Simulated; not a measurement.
# SnGe2O3: further runs on a relaxed guess, part 2 of 3

The task, for SnGe2O3: see whether it has a gap, which orbitals make up the states near it and how charge is shared, tighten the relaxation and compute its phonons.

DFT PBE, scalar-relativistic, plane waves, PAW. Earlier steps stand in the parts before.

## (3) Tight relaxation for the response runs, on the response runs' mesh and smearing

File input.yaml:

```yaml
crystal:
  lattice:
    - [3.711124021, 0.0, 0.0]
    - [0.0, 3.711124021, 0.0]
    - [0.0, 0.0, 14.2224904216]
  atoms:
    - { symbol: Sn, position: [0.5, 0.0, 0.2475341545] }
    - { symbol: Sn, position: [0.0, 0.5, 0.7524658455] }
    - { symbol: Ge, position: [0.5, 0.0, 0.9094687624] }
    - { symbol: Ge, position: [0.5, 0.0, 0.5704200155] }
    - { symbol: Ge, position: [0.0, 0.5, 0.0905312376] }
    - { symbol: Ge, position: [0.0, 0.5, 0.4295799845] }
    - { symbol: O, position: [0.0, 0.0, 0.8379465969] }
    - { symbol: O, position: [0.0, 0.0, 0.1620534031] }
    - { symbol: O, position: [0.0, 0.0, 0.5] }
    - { symbol: O, position: [0.5, 0.5, 0.8379465969] }
    - { symbol: O, position: [0.5, 0.5, 0.1620534031] }
    - { symbol: O, position: [0.5, 0.5, 0.5] }
basis:
  ecutwfc: 420
kpoints:
  mp_grid: { grid: [8, 8, 2] }
hamiltonian:
  xc: pbe
scf:
  occupations: { method: fixed }
output:
  forces: true
  stress: true
  eigenvalues: true
relax:
  adjacent_minimum: "off"
  f_tol: 0.001
  max_steps: 60
  cell: { stress_tol: 0.01 }
```

The run is started by

```console
dft run input.yaml --threads 1 --pin off --max-ram 2560MiB --backend cpu --events-out ev --progress --plain --runs-dir out
```

What it wrote:

```text
Warning: RAYON_NUM_THREADS=1 ignored (pool sized by the plan → 1); use --threads N
Engine: dft, x86_64-unknown-linux-gnu
Pseudopotentials: kind: paw
Pseudopotential: Sn, paw, valence charge 14, recommended cutoff 420 eV (normal), Sn.paw
Pseudopotential: Ge, paw, valence charge 14, recommended cutoff 420 eV (normal), Ge.paw
Pseudopotential: O, paw, valence charge 6, recommended cutoff 420 eV (normal), O.paw
Functional definition: PBE
  parameter kappa = 0.804
  parameter beta = 0.06672455060314922
  exchange = pbe_x(kappa = kappa, mu = beta*pi^2/3)
  correlation = pbe_c(beta = beta)
Crystal: 12 atoms, lattice volume = 195.878 Å³
Basis set: ecut = 420 eV, 3855 PW (Γ), exchange–correlation on 50×50×192 points (8 copies of the dense FFT grid, shifted against one another)
Bands: 72, of which v1, the nominal top of the filled ones, is band 60 counted from 1 (59 counted from 0)
Symmetry: 16 space group operations
Space group: P4/nmm (ITA 129), of the structure as read, at distance tolerance 5.8e-5 Å
k-points: 30 of 128
Non-local potential: Sn, projectors of the file, l = 0: 2, l = 1: 2, l = 2: 2, l = 3: 2
Non-local potential: Ge, projectors of the file, l = 0: 2, l = 1: 2, l = 2: 3, l = 3: 1
Non-local potential: O, projectors of the file, l = 0: 2, l = 1: 2, l = 2: 1
PAW form: soft (Blöchl's): semilocal exchange-correlation on the pseudo side does not see the compensation charge
PAW one-centre angular grid: Sn, 590 points (default); XC on 64 Gauss nodes
PAW one-centre angular grid: Ge, 590 points (default); XC on 64 Gauss nodes
PAW one-centre angular grid: O, 110 points (default); XC on 64 Gauss nodes
Initial density: superposition of atomic densities (neutral atoms: chi_scale 0, normalization atom), corrected by the library's trained network
Initial wavefunctions: pseudopotential atomic-orbital guess
Functional: x = pbe(κ = 0.804, μ = 0.2195149727645171), c = pbe(β = 0.06672455060314922)
SCF iter   1: F=—  HF=-32631.456052 eV  |F-HF|=—  |Δ(HF+E_count)|=         —  Δρ=2.58e-3  dr2=5.23e-2  ethr=1.77e-3  ⟨swp⟩=5.0  Hψ=7120  notcnv=0  defer=288
preconditioner: auto → Resta (q_TF=auto, 2.514 Å⁻¹)  ε∞=3.3  [insulator: Δε(μ)=1.118 eV  Ē_g=19.371 eV  n_scr=58 (ndim 8)  ℏωp=29.1 eV  f_vac=0.036  ε∞_Penn≈3.3]
SCF iter   2: F=—  HF=-32631.446620 eV  |F-HF|=—  |Δ(HF+E_count)|=   9.43e-3  Δρ=1.55e-3  dr2=4.75e-3  ethr=4.36e-5  ⟨swp⟩=2.9  Hψ=3830  notcnv=0  defer=299
SCF iter   3: F=—  HF=-32631.447000 eV  |F-HF|=—  |Δ(HF+E_count)|=   3.81e-4  Δρ=8.65e-4  dr2=1.19e-3  ethr=3.96e-6  ⟨swp⟩=2.0  Hψ=3578  notcnv=0  defer=300
SCF iter   4: F=—  HF=-32631.447150 eV  |F-HF|=—  |Δ(HF+E_count)|=   1.50e-4  Δρ=3.91e-4  dr2=2.66e-4  ethr=9.96e-7  ⟨swp⟩=2.0  Hψ=2940  notcnv=0  defer=300
SCF iter   5: F=—  HF=-32631.447221 eV  |F-HF|=—  |Δ(HF+E_count)|=   7.09e-5  Δρ=1.10e-4  dr2=2.59e-5  ethr=2.22e-7  ⟨swp⟩=2.0  Hψ=2860  notcnv=0  defer=183
SCF iter   6: F=—  HF=-32631.447231 eV  |F-HF|=—  |Δ(HF+E_count)|=   9.25e-6  Δρ=4.60e-5  dr2=3.52e-6  ethr=2.16e-8  ⟨swp⟩=2.0  Hψ=3488  notcnv=0  defer=176
SCF iter   7: F=—  HF=-32631.447234 eV  |F-HF|=—  |Δ(HF+E_count)|=   3.38e-6  Δρ=2.47e-5  dr2=9.16e-7  ethr=2.94e-9  ⟨swp⟩=2.0  Hψ=2827  notcnv=0  defer=176
SCF iter   8: F=—  HF=-32631.447235 eV  |F-HF|=—  |Δ(HF+E_count)|=   4.89e-7  Δρ=7.53e-6  dr2=1.18e-7  ethr=7.64e-10  ⟨swp⟩=2.0  Hψ=2827  notcnv=0  defer=176
SCF iter   9: F=-32631.447235 eV  HF=-32631.447235 eV  |F-HF|=8.20e-9  |Δ(HF+E_count)|=   9.64e-8  Δρ=1.80e-6  dr2=5.92e-9  ethr=8.33e-11  ⟨swp⟩=11.2  Hψ=9742  notcnv=0
SCF 1 converged in 9 iterations: F = -32631.447235 eV  dr2 = 5.92e-9
relax step   1: F+E_penalty+E_count = -32631.44723461 eV  Δ(F+E_penalty+E_count) = +0.000e0 eV  max|allowed force component| = 7.042e-3 eV/Å  Δτ_max = 0.0000 Å  P = +0.027 GPa  Ω = 195.878 Å³  (9 SCF iters, dr2 threshold 1.00e-7 eV, accepted)
Crystal: 12 atoms, lattice volume = 196.262 Å³
Initial density: handed on by an earlier stage of this run
Initial wavefunctions: those handed on with the density
iter 1 solved again at ethr=6.17e-7 eV; its pass at ethr=3.10e-3 eV (dr2=7.41e-4 eV) is discarded
SCF iter   1: F=—  HF=-32631.446312 eV  |F-HF|=—  |Δ(HF+E_count)|=         —  Δρ=7.86e-4  dr2=7.53e-4  ethr=6.17e-7  ⟨swp⟩=2.0  Hψ=7664  notcnv=0  defer=298
preconditioner: auto → Resta (q_TF=auto, 2.514 Å⁻¹)  ε∞=3.2  [insulator: Δε(μ)=1.150 eV  Ē_g=19.380 eV  n_scr=58 (ndim 8)  ℏωp=29.0 eV  f_vac=0.033  ε∞_Penn≈3.2]
SCF iter   2: F=—  HF=-32631.446176 eV  |F-HF|=—  |Δ(HF+E_count)|=   1.36e-4  Δρ=3.90e-4  dr2=1.44e-4  ethr=6.17e-7  ⟨swp⟩=2.0  Hψ=3161  notcnv=0  defer=287
SCF iter   3: F=—  HF=-32631.446178 eV  |F-HF|=—  |Δ(HF+E_count)|=   1.84e-6  Δρ=1.64e-4  dr2=4.46e-5  ethr=1.20e-7  ⟨swp⟩=2.1  Hψ=3133  notcnv=0  defer=186
SCF iter   4: F=—  HF=-32631.446174 eV  |F-HF|=—  |Δ(HF+E_count)|=   4.48e-6  Δρ=5.07e-5  dr2=4.53e-6  ethr=3.71e-8  ⟨swp⟩=2.0  Hψ=2818  notcnv=0  defer=176
SCF iter   5: F=—  HF=-32631.446175 eV  |F-HF|=—  |Δ(HF+E_count)|=   1.57e-6  Δρ=1.67e-5  dr2=5.82e-7  ethr=3.77e-9  ⟨swp⟩=2.0  Hψ=2676  notcnv=0  defer=176
SCF iter   6: F=—  HF=-32631.446175 eV  |F-HF|=—  |Δ(HF+E_count)|=   1.14e-7  Δρ=1.04e-5  dr2=2.21e-7  ethr=4.85e-10  ⟨swp⟩=2.0  Hψ=2884  notcnv=0  defer=176
SCF iter   7: F=—  HF=-32631.446175 eV  |F-HF|=—  |Δ(HF+E_count)|=   1.07e-8  Δρ=2.62e-6  dr2=1.84e-8  ethr=1.85e-10  ⟨swp⟩=2.0  Hψ=2883  notcnv=0  defer=176
SCF iter   8: F=-32631.446175 eV  HF=-32631.446175 eV  |F-HF|=6.22e-10  |Δ(HF+E_count)|=   1.28e-8  Δρ=7.86e-7  dr2=1.81e-9  ethr=3.31e-12  ⟨swp⟩=11.0  Hψ=10521  notcnv=0
SCF 2 converged in 8 iterations: F = -32631.446175 eV  dr2 = 1.81e-9
relax step   2: F+E_penalty+E_count = -32631.44617544 eV  Δ(F+E_penalty+E_count) = +1.059e-3 eV  max|allowed force component| = 1.190e-2 eV/Å  Δτ_max = 0.0103 Å  P = +0.010 GPa  Ω = 196.262 Å³  energy of the carried Pulay correction = -1.041e-3 eV  (8 SCF iters, dr2 threshold 3.97e-9 eV, rejected (line search))
Crystal: 12 atoms, lattice volume = 196.153 Å³
iter 1 solved again at ethr=4.22e-7 eV; its pass at ethr=3.10e-3 eV (dr2=5.06e-4 eV) is discarded
SCF iter   1: F=—  HF=-32631.446610 eV  |F-HF|=—  |Δ(HF+E_count)|=         —  Δρ=6.79e-4  dr2=5.03e-4  ethr=4.22e-7  ⟨swp⟩=2.0  Hψ=6795  notcnv=0  defer=298
preconditioner: auto → Resta (q_TF=auto, 2.514 Å⁻¹)  ε∞=3.2  [insulator: Δε(μ)=1.141 eV  Ē_g=19.378 eV  n_scr=58 (ndim 8)  ℏωp=29.0 eV  f_vac=0.034  ε∞_Penn≈3.2]
SCF iter   2: F=—  HF=-32631.446532 eV  |F-HF|=—  |Δ(HF+E_count)|=   7.83e-5  Δρ=3.44e-4  dr2=1.04e-4  ethr=4.19e-7  ⟨swp⟩=2.0  Hψ=3015  notcnv=0  defer=251
SCF iter   3: F=—  HF=-32631.446537 eV  |F-HF|=—  |Δ(HF+E_count)|=   4.95e-6  Δρ=1.33e-4  dr2=3.09e-5  ethr=8.64e-8  ⟨swp⟩=2.0  Hψ=3401  notcnv=0  defer=176
SCF iter   4: F=—  HF=-32631.446531 eV  |F-HF|=—  |Δ(HF+E_count)|=   5.27e-6  Δρ=4.25e-5  dr2=3.30e-6  ethr=2.57e-8  ⟨swp⟩=2.0  Hψ=2815  notcnv=0  defer=176
SCF iter   5: F=—  HF=-32631.446534 eV  |F-HF|=—  |Δ(HF+E_count)|=   2.69e-6  Δρ=1.41e-5  dr2=4.12e-7  ethr=2.75e-9  ⟨swp⟩=2.0  Hψ=2677  notcnv=0  defer=176
SCF iter   6: F=—  HF=-32631.446534 eV  |F-HF|=—  |Δ(HF+E_count)|=   6.33e-8  Δρ=7.28e-6  dr2=1.08e-7  ethr=3.43e-10  ⟨swp⟩=2.0  Hψ=3490  notcnv=0  defer=176
SCF iter   7: F=—  HF=-32631.446534 eV  |F-HF|=—  |Δ(HF+E_count)|=   4.67e-9  Δρ=2.29e-6  dr2=1.39e-8  ethr=8.98e-11  ⟨swp⟩=2.0  Hψ=2884  notcnv=0  defer=176
SCF iter   8: F=—  HF=-32631.446534 eV  |F-HF|=—  |Δ(HF+E_count)|=   8.02e-9  Δρ=8.21e-7  dr2=1.89e-9  ethr=1.16e-11  ⟨swp⟩=2.0  Hψ=3490  notcnv=0  defer=176
SCF iter   9: F=—  HF=-32631.446534 eV  |F-HF|=—  |Δ(HF+E_count)|=  9.68e-10  Δρ=2.64e-7  dr2=1.81e-10  ethr=1.57e-12  ⟨swp⟩=2.0  Hψ=3490  notcnv=0  defer=176
SCF iter  10: F=—  HF=-32631.446534 eV  |F-HF|=—  |Δ(HF+E_count)|=  1.31e-10  Δρ=1.02e-7  dr2=2.01e-11  ethr=1.00e-12  ⟨swp⟩=1.3  Hψ=1994  notcnv=0  defer=176
SCF iter  11: F=-32631.446534 eV  HF=-32631.446534 eV  |F-HF|=3.64e-12  |Δ(HF+E_count)|=  3.27e-11  Δρ=3.10e-8  dr2=1.76e-12  ethr=1.00e-12  ⟨swp⟩=11.8  Hψ=12086  notcnv=0
SCF 3 converged in 11 iterations: F = -32631.446534 eV  dr2 = 1.76e-12
relax step   3: F+E_penalty+E_count = -32631.44653404 eV  Δ(F+E_penalty+E_count) = +7.006e-4 eV  max|allowed force component| = 2.278e-3 eV/Å  Δτ_max = 0.0025 Å  P = +0.004 GPa  Ω = 196.153 Å³  energy of the carried Pulay correction = -7.463e-4 eV  (11 SCF iters, accepted)
[... 12 lines left out ...]
relax step   4: F+E_penalty+E_count = -32631.44654167 eV  Δ(F+E_penalty+E_count) = -7.626e-6 eV  max|allowed force component| = 2.688e-3 eV/Å  Δτ_max = 0.0023 Å  P = -0.002 GPa  Ω = 196.151 Å³  energy of the carried Pulay correction = -7.391e-4 eV  (8 SCF iters, dr2 threshold 3.24e-10 eV, accepted)
[... 10 lines left out ...]
relax step   5: F+E_penalty+E_count = -32631.44651110 eV  Δ(F+E_penalty+E_count) = +3.057e-5 eV  max|allowed force component| = 8.022e-5 eV/Å  Δτ_max = 0.0012 Å  P = +0.000 GPa  Ω = 196.163 Å³  energy of the carried Pulay correction = -7.714e-4 eV  (7 SCF iters, dr2 threshold 4.52e-10 eV, accepted)
Initial wavefunctions: pseudopotential atomic-orbital guess (no wavefunctions were taken with the density)
iter 1 solved again at ethr=1.08e-7 eV; its pass at ethr=3.10e-3 eV (dr2=1.29e-4 eV) is discarded
SCF iter   1: F=—  HF=-32631.446579 eV  |F-HF|=—  |Δ(HF+E_count)|=         —  Δρ=1.47e-4  dr2=9.46e-7  ethr=1.08e-7  ⟨swp⟩=3.0  Hψ=12259  notcnv=0  defer=300
preconditioner: auto → Resta (q_TF=auto, 2.514 Å⁻¹)  ε∞=3.2  [insulator: Δε(μ)=1.141 eV  Ē_g=19.384 eV  n_scr=58 (ndim 8)  ℏωp=29.0 eV  f_vac=0.034  ε∞_Penn≈3.2]
SCF iter   2: F=—  HF=-32631.447225 eV  |F-HF|=—  |Δ(HF+E_count)|=   6.47e-4  Δρ=7.43e-5  dr2=2.52e-7  ethr=7.88e-10  ⟨swp⟩=2.2  Hψ=3625  notcnv=0  defer=248
SCF iter   3: F=—  HF=-32631.447434 eV  |F-HF|=—  |Δ(HF+E_count)|=   2.09e-4  Δρ=1.07e-5  dr2=1.08e-7  ethr=2.10e-10  ⟨swp⟩=2.0  Hψ=2884  notcnv=0  defer=254
SCF iter   4: F=—  HF=-32631.447436 eV  |F-HF|=—  |Δ(HF+E_count)|=   2.11e-6  Δρ=7.25e-7  dr2=5.35e-10  ethr=9.01e-11  ⟨swp⟩=2.0  Hψ=2884  notcnv=0  defer=256
SCF iter   5: F=—  HF=-32631.447436 eV  |F-HF|=—  |Δ(HF+E_count)|=   9.26e-9  Δρ=2.71e-7  dr2=1.44e-10  ethr=1.00e-12  ⟨swp⟩=2.0  Hψ=2666  notcnv=0  defer=256
SCF iter   6: F=—  HF=-32631.447436 eV  |F-HF|=—  |Δ(HF+E_count)|=  4.98e-10  Δρ=1.78e-7  dr2=7.50e-11  ethr=1.00e-12  ⟨swp⟩=2.0  Hψ=2517  notcnv=0  defer=256
SCF iter   7: F=—  HF=-32631.447436 eV  |F-HF|=—  |Δ(HF+E_count)|=  9.82e-11  Δρ=7.21e-8  dr2=1.42e-11  ethr=1.00e-12  ⟨swp⟩=1.0  Hψ=1984  notcnv=0  defer=256
SCF iter   8: F=-32631.447436 eV  HF=-32631.447436 eV  |F-HF|=7.28e-12  |Δ(HF+E_count)|=  2.91e-11  Δρ=3.00e-8  dr2=2.02e-12  ethr=1.00e-12  ⟨swp⟩=12.8  Hψ=11371  notcnv=0
SCF 6 converged in 8 iterations: F = -32631.447436 eV  dr2 = 2.02e-12
relax step   6: F+E_penalty+E_count = -32631.44743636 eV  Δ(F+E_penalty+E_count) = -9.253e-4 eV  max|allowed force component| = 7.778e-5 eV/Å  Δτ_max = 0.0000 Å  P = +0.006 GPa  Ω = 196.163 Å³  stress off target by 8.31e-3 GPa  SCF on the basis re-selected at this cell (its energy is not comparable with the rows above)  (8 SCF iters)
basis re-selected at this cell: Δ(F+E_penalty+E_count) = -9.253e-4 eV, ΔP = +0.006 GPa vs the last step (what re-selecting the basis moved, of the pressure what is left beyond the Pulay correction that the steps carried, after the strain that the cell walked since its last selection, with what the two solves' SCF thresholds leave and, on support functions, any second-order correction that the steps lacked; it is no measure of the basis error at this ecutwfc). This SCF's stress stands 8.31e-3 GPa from its target on what of the cell is left free (relax.cell.stress_tol is 1.00e-2 GPa) and its largest allowed force component is 7.78e-5 eV/Å (relax.f_tol is 1.00e-3 eV/Å): within both
SCF converged after 8 iterations
Free energy (F): -32631.447436 eV
Harris-Foulkes:  -32631.447436 eV  (|F-HF|=7.28e-12)
Internal energy: -32631.447436 eV  (E = F + TS)
E sigma→0 (E₀):  -32631.447436 eV
Fermi energy:    8.018698 eV
--- Per-component energies (eV) ---
  E_band       = -865.065758
  E_kinetic    = 1860.461138
  E_local      = -14283.547894  (includes V_loc(G=0)·N_el)
  E_nonlocal   = 1885.316863
  E_hartree    = 6415.534817
  E_xc         = -1507.188138
  E_vxc        = -1010.807096  (∫ρ·V_xc dr)
  E_paw        = -17285.364862  (= ΣΔE_a)
  E_vpaw       = -2147.573762  (= ΣTr[D̂ρ^β])
  E_aug_tail   = 0.015317  (compensation charges beyond the density's cutoff)
  E_ewald      = -9716.674678
  E_smearing   = -0.000000  (= −TS)
  E_closure    = -0.000000  (closes the sum)
  Σ components = -32631.447436   (vs F -32631.447436, Δ=0.00e0)
--- Forces (eV/Å), atoms counted from 1 ---
  atom   1  Sn     0.00000000     0.00000000    -0.00003526
  atom   2  Sn    -0.00000000     0.00000000     0.00003526
  atom   3  Ge    -0.00000000    -0.00000000    -0.00007778
  atom   4  Ge    -0.00000000    -0.00000000    -0.00003245
  atom   5  Ge     0.00000000    -0.00000000     0.00007778
  atom   6  Ge    -0.00000000    -0.00000000     0.00003245
  atom   7  O     -0.00000000    -0.00000000     0.00004514
  atom   8  O     -0.00000000     0.00000000    -0.00004514
  atom   9  O      0.00000000    -0.00000000     0.00000000
  atom  10  O      0.00000000     0.00000000     0.00004514
  atom  11  O     -0.00000000    -0.00000000    -0.00004514
  atom  12  O     -0.00000000    -0.00000000    -0.00000000
  max |Σ_I F_I| component: 5.00e-16 eV/Å
--- Stress (GPa, compression-positive) ---
        0.008310       0.000000      -0.000000
        0.000000       0.008310       0.000000
       -0.000000       0.000000       0.002673
  P = ⅓ Tr σ = 0.0064 GPa (0.064 kbar)
--- Band table (eV; the first three rows and the last of 30) ---
  k-point 0: bands = ["-16.5450", "-16.4398", "-16.4292", "-16.4156", "-16.4156", "-16.4097", "-16.3868", "-16.3826", "-16.3826", "-16.3802", "-16.3772", "-16.3740", "-16.3098", "-16.3069", "-16.2960", "-16.2960", "-16.2895", "-16.2895", "-16.2779", "-16.2742", "-13.1686", "-13.1686", "-12.8700", "-12.8700", "-12.8503", "-12.8503", "-12.8503", "-12.8503", "-12.8221", "-12.8218", "-12.0659", "-11.7769", "-11.7606", "-9.4424", "-9.0318", "-9.0304", "-0.7883", "-0.5727", "0.3848", "1.6480", "1.6480", "1.9528", "2.1659", "2.1659", "2.2076", "2.2076", "3.9077", "4.0342", "4.9742", "5.1244", "5.1337", "5.1337", "5.1786", "5.5949", "5.5949", "5.5968", "5.5968", "7.1185", "7.3948", "7.7806", "9.3553", "9.8475", "10.6845", "11.9352", "11.9352", "12.0022", "12.1481", "12.1481", "12.6535", "12.8060", "13.6847", "13.6847"]
  k-point 1: bands = ["-16.5450", "-16.4398", "-16.4292", "-16.4157", "-16.4157", "-16.4097", "-16.3868", "-16.3826", "-16.3826", "-16.3802", "-16.3772", "-16.3740", "-16.3098", "-16.3069", "-16.2960", "-16.2960", "-16.2895", "-16.2895", "-16.2779", "-16.2742", "-13.1686", "-13.1686", "-12.8700", "-12.8700", "-12.8503", "-12.8503", "-12.8503", "-12.8503", "-12.8221", "-12.8218", "-12.0659", "-11.7774", "-11.7602", "-9.4424", "-9.0318", "-9.0305", "-0.9075", "-0.1907", "-0.0010", "1.6480", "1.6480", "2.1642", "2.1642", "2.2092", "2.2092", "2.4865", "2.9285", "4.7532", "4.9737", "5.1285", "5.1339", "5.1339", "5.1753", "5.5948", "5.5948", "5.5973", "5.5973", "6.6808", "7.7086", "7.7453", "9.3599", "10.0141", "10.4823", "11.7714", "11.7714", "12.0286", "12.5206", "12.7437", "12.7437", "12.7995", "12.7995", "12.9967"]
  k-point 2: bands = ["-16.5404", "-16.4395", "-16.4299", "-16.4199", "-16.4150", "-16.4055", "-16.3914", "-16.3854", "-16.3828", "-16.3767", "-16.3740", "-16.3708", "-16.3104", "-16.3077", "-16.2997", "-16.2956", "-16.2938", "-16.2896", "-16.2765", "-16.2728", "-13.1591", "-13.1590", "-12.8965", "-12.8961", "-12.8729", "-12.8729", "-12.8497", "-12.8497", "-12.8135", "-12.8133", "-11.9707", "-11.6480", "-11.6323", "-9.5396", "-9.1192", "-9.1173", "-0.7433", "-0.5122", "0.3071", "1.6958", "1.7554", "1.8487", "2.1857", "2.2556", "2.2700", "2.3105", "3.4473", "3.6310", "4.7894", "4.9392", "4.9483", "4.9641", "5.2637", "5.4381", "5.4385", "5.6721", "5.7018", "7.2683", "7.5201", "7.9399", "9.8150", "10.1333", "10.7995", "11.1710", "11.4505", "12.0843", "12.1330", "12.2976", "13.3070", "13.3967", "13.4874", "13.7024"]
  k-point 29: bands = ["-16.4792", "-16.4792", "-16.4295", "-16.4295", "-16.4272", "-16.4272", "-16.3768", "-16.3768", "-16.3669", "-16.3669", "-16.3262", "-16.3262", "-16.3179", "-16.3179", "-16.3173", "-16.3173", "-16.3158", "-16.3158", "-16.2642", "-16.2642", "-13.0786", "-13.0786", "-13.0781", "-13.0781", "-12.9156", "-12.9156", "-12.8664", "-12.8664", "-12.7756", "-12.7756", "-10.5185", "-10.5185", "-10.0177", "-10.0177", "-10.0096", "-10.0096", "-1.6033", "-1.6033", "-1.3958", "-1.3958", "-0.3081", "-0.3081", "3.0297", "3.0297", "3.3148", "3.3148", "3.3604", "3.3604", "5.6590", "5.6590", "6.0345", "6.0345", "6.1185", "6.1185", "6.2327", "6.2327", "6.4458", "6.4458", "6.5472", "6.5472", "9.4429", "9.4429", "9.6825", "9.6825", "11.6211", "11.6211", "12.6028", "12.6028", "13.3315", "13.3315", "13.7372", "13.7372"]
--- Relaxed structure (5 steps of the walk, 4 accepted, 1 SCFs on fresh bases) ---
  F+E_penalty+E_count = -32631.44743636 eV   max|allowed force component| = 7.778e-5 eV/Å   (the final SCF, on the basis selected at the relaxed cell)
  cell:  # Å, volume = 196.1626 Å³
    - [3.7113474534357542, -1.4422206661327775e-36, 0.0]
    - [-1.4422206661327775e-36, 3.7113474534357542, 0.0]
    - [0.0, 0.0, 14.241410227903328]
  atoms:
    - { symbol: Sn, position: [0.49999999999999994, -7.306340668092544e-37, 0.2472866874227637] }
    - { symbol: Sn, position: [-4.5844120203551774e-36, 0.49999999999999994, 0.7527133125772364] }
    - { symbol: Ge, position: [0.49999999999999994, 8.911201624089752e-37, 0.9095042060468315] }
    - { symbol: Ge, position: [0.49999999999999994, 4.8948259157914793e-36, 0.5703504092084671] }
    - { symbol: Ge, position: [-1.1071428937228097e-35, 0.49999999999999994, 0.09049579395316854] }
    - { symbol: Ge, position: [4.689994977986576e-36, 0.49999999999999994, 0.4296495907915329] }
    - { symbol: O, position: [-8.638797593400752e-36, 1.7019972770180903e-36, 0.8380614997953654] }
    - { symbol: O, position: [1.0917277819086252e-36, -6.406773869073057e-36, 0.16193850020463466] }
    - { symbol: O, position: [-6.567259964672779e-37, 1.676657367186555e-36, 0.5] }
    - { symbol: O, position: [0.49999999999999994, 0.49999999999999994, 0.8380614997953654] }
    - { symbol: O, position: [0.49999999999999994, 0.49999999999999994, 0.16193850020463466] }
    - { symbol: O, position: [0.49999999999999994, 0.49999999999999994, 0.5] }
```

Wall time 2.8 min (1 thread of Intel Xeon Platinum 8259CL at 2.50GHz (Skylake/Cascade Lake), shared host); peak memory 0.69 GiB.

The steps of the relaxation:

```
step  energy from step 1 (eV/cell)  largest force component (eV/Å)  pressure (GPa)  volume (Å³)
   1                        0.0000                          0.0070            0.03       195.88
   2                        0.0011                          0.0119            0.01       196.26
   3                        0.0007                          0.0023            0.00       196.15
   4                        0.0007                          0.0027            0.00       196.15
   5                        0.0007                          0.0001            0.00       196.16
   6                       -0.0002                          0.0001            0.01       196.16
```

Step 1 is the start. Step 6 repeats the geometry before it on a plane-wave basis chosen anew for that cell, so its energy need not be comparable with the rows above. Step 2 was tried and not accepted.

|  | before | after | change |
| --- | --- | --- | --- |
| a (Å) | 3.711 | 3.711 | 0.0 % |
| b (Å) | 3.711 | 3.711 | 0.0 % |
| c (Å) | 14.222 | 14.241 | +0.1 % |
| volume (Å³/atom) | 16.32 | 16.35 | +0.1 % |
| shortest distance (Å) | 2.109 | 2.109 | 0.0 % |
| space group (0.01 Å) | P4/nmm | P4/nmm | same |

Forces and stress were held to the start's 16 operations: a distortion of lower symmetry was not tested.

(Continued in part 3 of 3.)
